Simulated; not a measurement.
# BaCaI4: the cost of one run

Program: an electronic-structure code. Level of theory: DFT PBEsol, scalar-relativistic, plane waves, PAW. These are calculated values, not measurements.

### Step 1. The structure to begin with

It takes space group P4/mmm (No. 123, tetragonal). The conventional cell has a = 5.700 Å, b = 5.700 Å, c = 8.168 Å, α = 90.00°, β = 90.00°, γ = 90.00°. Around Ba (site symmetry 4/mmm) lie 8 I at 3.58 Å. Around Ca (site symmetry 4/mmm) lie 8 I at 3.44 Å. I (site symmetry 2mm) has 2 Ca at 3.44 Å and 2 Ba at 3.58 Å as nearest neighbours.

Coordinates:

```cif
data_structure
_symmetry_space_group_name_H-M 'P 1'
_symmetry_Int_Tables_number 1
_cell_length_a 5.7005
_cell_length_b 5.7005
_cell_length_c 8.1685
_cell_angle_alpha 90.000
_cell_angle_beta 90.000
_cell_angle_gamma 90.000
_cell_volume 265.44
loop_
_atom_site_label
_atom_site_type_symbol
_atom_site_fract_x
_atom_site_fract_y
_atom_site_fract_z
_atom_site_occupancy
Ba1 Ba 0.50000 0.50000 0.00000 1
Ca1 Ca 0.00000 0.00000 0.50000 1
I1 I 0.00000 0.50000 0.26464 1
I2 I 0.50000 0.00000 0.26464 1
I3 I 0.00000 0.50000 0.73536 1
I4 I 0.50000 0.00000 0.73536 1
```

Source of the structure: the Materials Project (structure only).

### Step 2. Probe: one point at the start

File input.yaml:

```yaml
crystal:
  lattice:
    - [5.700463, 0.0, 0.0]
    - [0.0, 5.700463, 0.0]
    - [0.0, 0.0, 8.168454]
  atoms:
    - { symbol: Ba, position: [0.5, 0.5, 0.0] }
    - { symbol: Ca, position: [0.0, 0.0, 0.5] }
    - { symbol: I, position: [0.0, 0.5, 0.264638] }
    - { symbol: I, position: [0.5, 0.0, 0.264638] }
    - { symbol: I, position: [0.0, 0.5, 0.735362] }
    - { symbol: I, position: [0.5, 0.0, 0.735362] }
basis:
  ecutwfc: 420
kpoints:
  mp_grid: { grid: [4, 4, 2] }
hamiltonian:
  xc: pbesol
scf:
  occupations: { method: gaussian, width: 0.1 }
output:
  forces: true
  stress: true
  eigenvalues: true
```

Launch:

```sh
dft run input.yaml --threads 4 --pin off --max-ram 5120MiB --backend cpu --events-out ev --progress --plain --runs-dir out
```

**Question.** How long does this run take on 4 threads of Arm Neoverse V2, shared host, and how much memory does it need?

About 2.8 s, with a peak of 0.71 GiB.
